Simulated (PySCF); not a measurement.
# RbO with other numerical set-ups

Aim: see how much the energy and properties of RbO depend on the numerical set-up.

Computed with PySCF 2.14.0. Level: each script names its method and basis.

5 further runs of the same task are left out: 1 for a known fault of the program, 4 that didn't finish.

### 1 Starting geometry

RbO: 2 atoms, charge 0, spin multiplicity 2.

Bond lengths: Rb1–O2 2.474 Å.

### 2 The base run

input.py

```python
from pyscf import gto, scf, mp

mol = gto.M(
    atom='Rb 0 0 0; O 0 0 2.474',
    basis='jorge-dzp-dkh',
    charge=0,
    spin=1,
    verbose=4,
)
mf = scf.UHF(mol)
mf = mf.sfx2c1e()
mf.kernel()
mp.MP2(mf, frozen=10).kernel()
mf.dip_moment()
print('orbital energies (hartree):', [e[max(0, n-3):n+3].round(4) for e, n in zip(mf.mo_energy, mol.nelec)])
```

The run is started by

```console
> OMP_NUM_THREADS=1 python input.py
```

The log of this run is left out.

In short: E(SCF) = -3053.743595 Eh, 11 cycles, E(MP2) − E(SCF) = -0.22655 Eh, ⟨S²⟩ = 0.756, μ = 10.32 D (of the SCF density).

The bond length is a typed value, not an optimised one.

### 3 Cc-pvdz-dk

Run 1 changes basis set: jorge-dzp-dkh → cc-pvdz-dk.

Changes to input.py since step 2:

```diff
@@ -4,3 +4,3 @@
     atom='Rb 0 0 0; O 0 0 2.474',
-    basis='jorge-dzp-dkh',
+    basis='cc-pvdz-dk',
     charge=0,
```

The run is started by

```console
> OMP_NUM_THREADS=1 python input.py
```

The log of the run:

```text
PySCF version 2.14.0

[INPUT] verbose = 4
[INPUT] num. atoms = 2
[INPUT] num. electrons = 45
[INPUT] charge = 0
[INPUT] spin (= nelec alpha-beta = 2S) = 1
[INPUT] symmetry False subgroup None
[INPUT] Mole.unit = angstrom
[INPUT] Symbol           X                Y                Z      unit          X                Y                Z       unit  Magmom
[INPUT]  1 Rb     0.000000000000   0.000000000000   0.000000000000 AA    0.000000000000   0.000000000000   0.000000000000 Bohr   0.0
[INPUT]  2 O      0.000000000000   0.000000000000   2.474000000000 AA    0.000000000000   0.000000000000   4.675182432174 Bohr   0.0

nuclear repulsion = 63.3130373614875
number of shells = 11
number of NR pGTOs = 155
number of NR cGTOs = 50
basis = cc-pvdz-dk
ecp = {}

******** <class 'pyscf.x2c.sfx2c1e.sfX2C1eUHF'> ********
method = sfX2C1eUHF
initial guess = minao
damping factor = 0
level_shift factor = 0
DIIS = <class 'pyscf.scf.diis.CDIIS'>
diis_start_cycle = 1
diis_space = 8
diis_damp = 0
SCF conv_tol = 1e-09
SCF conv_tol_grad = None
SCF max_cycles = 50
direct_scf = True
direct_scf_tol = 1e-13
number electrons alpha = 23  beta = 22

******** <class 'pyscf.x2c.sfx2c1e.SpinFreeX2CHelper'> ********
approx = 1e
xuncontract = 1
Set gradient conv threshold to 3.16228e-05
init E= -3053.43282974251
[... the frontier-level lines of each cycle are left out ...]

cycle= 1 E= -3053.86280782419  delta_E= -0.43  |g|= 0.358  |ddm|=  1.1
cycle= 2 E= -3053.91494843893  delta_E= -0.0521  |g|= 0.226  |ddm|= 1.19
cycle= 3 E= -3053.93623958426  delta_E= -0.0213  |g|= 0.0275  |ddm|= 0.386
cycle= 4 E= -3053.93701899557  delta_E= -0.000779  |g|= 0.00923  |ddm|= 0.088
cycle= 5 E= -3053.93716852955  delta_E= -0.00015  |g|= 0.00428  |ddm|= 0.0484
cycle= 6 E= -3053.93721609907  delta_E= -4.76e-05  |g|= 0.00163  |ddm|= 0.0373
cycle= 7 E= -3053.93722496013  delta_E= -8.86e-06  |g|= 0.000395  |ddm|= 0.0209
cycle= 8 E= -3053.93722542118  delta_E= -4.61e-07  |g|= 9.36e-05  |ddm|= 0.00536
cycle= 9 E= -3053.93722543339  delta_E= -1.22e-08  |g|= 3.04e-05  |ddm|= 0.000508
cycle= 10 E= -3053.93722543469  delta_E= -1.29e-09  |g|= 6.79e-06  |ddm|= 0.000124
cycle= 11 E= -3053.93722543475  delta_E= -6.46e-11  |g|= 9.63e-07  |ddm|= 3.24e-05
Extra cycle  E= -3053.93722543476  delta_E= -2.73e-12  |g|= 3.91e-07  |ddm|= 4.34e-06
converged SCF energy = -3053.93722543476  <S^2> = 0.76184503  2S+1 = 2.0118102

******** <class 'pyscf.mp.ump2.UMP2'> ********
nocc = (np.int64(13), np.int64(12)), nmo = (40, 40)
frozen orbitals 10
E(UMP2) = -3054.10362051003  E_corr = -0.166395075272454
E(SCS-UMP2) = -3054.09866805098  E_corr = -0.161442616225264
E_corr(same-spin) = -0.0441132393480933
E_corr(oppo-spin) = -0.122281835924361
Dipole moment(X, Y, Z, Debye): -0.00000,  0.00000, -9.76496
orbital energies (hartree): [array([-0.425 , -0.3308, -0.3308, -0.0081,  0.0156,  0.0156]), array([-0.7807, -0.2727, -0.2727, -0.0085,  0.0156,  0.0156])]
```

It took 3.3 s on 1 thread of Intel Xeon Platinum 8488C, shared host.

Outcome: E(SCF) = -3053.937225 Eh (-5.2689 eV from the base), 11 cycles, E(MP2) − E(SCF) = -0.16640 Eh, ⟨S²⟩ = 0.762, μ = 9.76 D (of the SCF density).

### 4 Sbkjc (core potential on, X2C off)

Run 2 changes basis set: jorge-dzp-dkh → sbkjc; core potential: off → on; spin-free X2C: on → off; frozen orbitals: 10 → none. The core potential changes with it: totals don't compare.

input.py

```python
from pyscf import gto, scf, mp

mol = gto.M(
    atom='Rb 0 0 0; O 0 0 2.474',
    basis='sbkjc',
    ecp={'Rb': 'sbkjc', 'O': 'sbkjc'},
    charge=0,
    spin=1,
    verbose=4,
)
mf = scf.UHF(mol)
mf.kernel()
mp.MP2(mf).kernel()
mf.dip_moment()
print('orbital energies (hartree):', [e[max(0, n-3):n+3].round(4) for e, n in zip(mf.mo_energy, mol.nelec)])
```

The run is started by

```console
> OMP_NUM_THREADS=1 python input.py
```

The log of the run:

```text
[... 4 set-up lines left out, the same as in an earlier log ...]
[INPUT] num. electrons = 7
[... 8 set-up lines left out, the same as in an earlier log ...]
nuclear repulsion = 1.28337237894907
number of shells = 8
number of NR pGTOs = 32
number of NR cGTOs = 16
basis = sbkjc
ecp = {'Rb': 'sbkjc', 'O': 'sbkjc'}
[... 1 set-up line left out, the same as in an earlier log ...]
******** <class 'pyscf.scf.uhf.UHF'> ********
method = UHF
[... 12 set-up lines left out, the same as in an earlier log ...]
number electrons alpha = 4  beta = 3
[... 1 set-up line left out, the same as in an earlier log ...]
init E= -14.4946017781091
[... the frontier-level lines of each cycle are left out ...]

cycle= 1 E= -15.689197743808  delta_E= -1.19  |g|= 0.385  |ddm|= 1.78
cycle= 2 E= -15.7666284438321  delta_E= -0.0774  |g|= 0.253  |ddm|= 0.563
cycle= 3 E= -15.7963915239681  delta_E= -0.0298  |g|= 0.0393  |ddm|= 0.194
cycle= 4 E= -15.7981591700096  delta_E= -0.00177  |g|= 0.00936  |ddm|= 0.0673
cycle= 5 E= -15.7984234779964  delta_E= -0.000264  |g|= 0.00248  |ddm|= 0.0369
cycle= 6 E= -15.7984368826331  delta_E= -1.34e-05  |g|= 0.000967  |ddm|= 0.00794
cycle= 7 E= -15.7984397981519  delta_E= -2.92e-06  |g|= 0.000294  |ddm|= 0.00406
cycle= 8 E= -15.7984399394307  delta_E= -1.41e-07  |g|= 7.18e-05  |ddm|= 0.00083
cycle= 9 E= -15.7984399480473  delta_E= -8.62e-09  |g|= 2.43e-05  |ddm|= 0.000201
cycle= 10 E= -15.7984399492434  delta_E= -1.2e-09  |g|= 8.72e-06  |ddm|= 8.59e-05
cycle= 11 E= -15.7984399493076  delta_E= -6.42e-11  |g|= 1.48e-06  |ddm|= 1.52e-05
Extra cycle  E= -15.7984399493107  delta_E= -3.14e-12  |g|= 7.89e-07  |ddm|= 2.57e-06
converged SCF energy = -15.7984399493107  <S^2> = 0.75485494  2S+1 = 2.0048491

******** <class 'pyscf.mp.ump2.UMP2'> ********
nocc = (np.int64(4), np.int64(3)), nmo = (16, 16)
E(UMP2) = -15.8747554396893  E_corr = -0.0763154903785991
E(SCS-UMP2) = -15.8728548555375  E_corr = -0.0744149062267074
E_corr(same-spin) = -0.0198042487241672
E_corr(oppo-spin) = -0.0565112416544319
Dipole moment(X, Y, Z, Debye): -0.00000,  0.00000, -11.50733
orbital energies (hartree): [array([-0.3859, -0.3136, -0.3054, -0.0057,  0.0253,  0.0266]), array([-0.9094, -0.2604, -0.2513, -0.0056,  0.0244,  0.0269])]
```

It took 1.2 s on 1 thread of Intel Xeon Platinum 8488C, shared host.

This run: E(SCF) = -15.798440 Eh, 11 cycles, E(MP2) − E(SCF) = -0.07632 Eh, ⟨S²⟩ = 0.755, μ = 11.51 D (of the SCF density).

The dipole jumps, so this run has probably reached another unrestricted solution.

### 5 Spin-free X2C off

Run 3 changes spin-free X2C: on → off.

Changes to input.py since step 2:

```diff
@@ -10,3 +10,2 @@
 mf = scf.UHF(mol)
-mf = mf.sfx2c1e()
 mf.kernel()
```

The run is started by

```console
> OMP_NUM_THREADS=1 python input.py
```

The log of the run:

```text
[... 14 set-up lines left out, the same as in an earlier log ...]
number of shells = 23
number of NR pGTOs = 123
number of NR cGTOs = 51
basis = jorge-dzp-dkh
[... 18 set-up lines left out, the same as in an earlier log ...]
init E= -2984.18040618671
[... the frontier-level lines of each cycle are left out ...]

cycle= 1 E= -2999.78648463473  delta_E= -15.6  |g|= 0.826  |ddm|= 1.28
cycle= 2 E= -2999.84992476075  delta_E= -0.0634  |g|= 0.222  |ddm|= 0.513
cycle= 3 E= -2999.86753572326  delta_E= -0.0176  |g|= 0.0738  |ddm|= 0.233
cycle= 4 E= -2999.8698613982  delta_E= -0.00233  |g|= 0.0111  |ddm|= 0.0601
cycle= 5 E= -2999.87000528002  delta_E= -0.000144  |g|= 0.00517  |ddm|= 0.0187
cycle= 6 E= -2999.870049073  delta_E= -4.38e-05  |g|= 0.00193  |ddm|= 0.0121
cycle= 7 E= -2999.87005665768  delta_E= -7.58e-06  |g|= 0.00054  |ddm|= 0.00589
cycle= 8 E= -2999.8700572808  delta_E= -6.23e-07  |g|= 0.000174  |ddm|= 0.00169
cycle= 9 E= -2999.87005734237  delta_E= -6.16e-08  |g|= 4.99e-05  |ddm|= 0.000593
cycle= 10 E= -2999.87005734572  delta_E= -3.35e-09  |g|= 1.33e-05  |ddm|= 0.000118
cycle= 11 E= -2999.87005734596  delta_E= -2.46e-10  |g|= 3.8e-06  |ddm|= 3.02e-05
Extra cycle  E= -2999.87005734598  delta_E= -1.46e-11  |g|= 1.84e-06  |ddm|= 6.54e-06
converged SCF energy = -2999.87005734598  <S^2> = 0.75586609  2S+1 = 2.0058575

******** <class 'pyscf.mp.ump2.UMP2'> ********
nocc = (np.int64(13), np.int64(12)), nmo = (41, 41)
frozen orbitals 10
E(UMP2) = -3000.09725401025  E_corr = -0.227196664273833
E(SCS-UMP2) = -3000.08841482024  E_corr = -0.21835747426085
E_corr(same-spin) = -0.0626290648474026
E_corr(oppo-spin) = -0.16456759942643
Dipole moment(X, Y, Z, Debye): -0.00000, -0.00000, -10.32296
orbital energies (hartree): [array([-0.408 , -0.3179, -0.3179, -0.0076,  0.0215,  0.0215]), array([-0.7717, -0.2695, -0.2695, -0.008 ,  0.0217,  0.0217])]
```

Run time: 2.6 s. Hardware: 1 thread of Intel Xeon Platinum 8488C, shared host.

The spin-free X2C (off) was meant as a poor choice, so the numbers below may not describe RbO as the base run means it. Outcome: E(SCF) = -2999.870057 Eh, 11 cycles, E(MP2) − E(SCF) = -0.22720 Eh, ⟨S²⟩ = 0.756, μ = 10.32 D (of the SCF density).

No relativity is included for the heavy element.

### 6 All runs together

| run | E(SCF) (hartree) | from base (eV) | cycles | gap, α spin (eV) | SCF dipole (D) | functions | after the SCF |
| --- | --- | --- | --- | --- | --- | --- | --- |
| base | -3053.743595 | 0 | 11 | 8.42 | 10.32 | 51 | MP2 correlation -6.165 eV, core frozen |
| cc-pvdz-dk | -3053.937225 | -5.2689 | 11 | 8.78 | 9.76 | 50 | MP2 correlation -4.528 eV, core frozen |
| sbkjc (core potential on, X2C off) | -15.798440 | not comparable | 11 | 8.16 | 11.51 | 16 | MP2 correlation -2.077 eV |
| spin-free X2C off (poor choice) | -2999.870057 | not comparable | 11 | 8.44 | 10.32 | 51 | MP2 correlation -6.182 eV, core frozen |

Wall time on 1 thread of Intel Xeon Platinum 8488C, shared host, start-up included: base 2.1 s; cc-pvdz-dk 3.3 s; sbkjc (core potential on, X2C off) 1.2 s; spin-free X2C off (poor choice) 2.6 s.

cc-pvdz-dk (50 functions) gives an energy 5.27 eV lower than jorge-dzp-dkh (51); size alone doesn't order basis sets of different families. Rows marked «poor choice» come from settings spoiled on purpose.
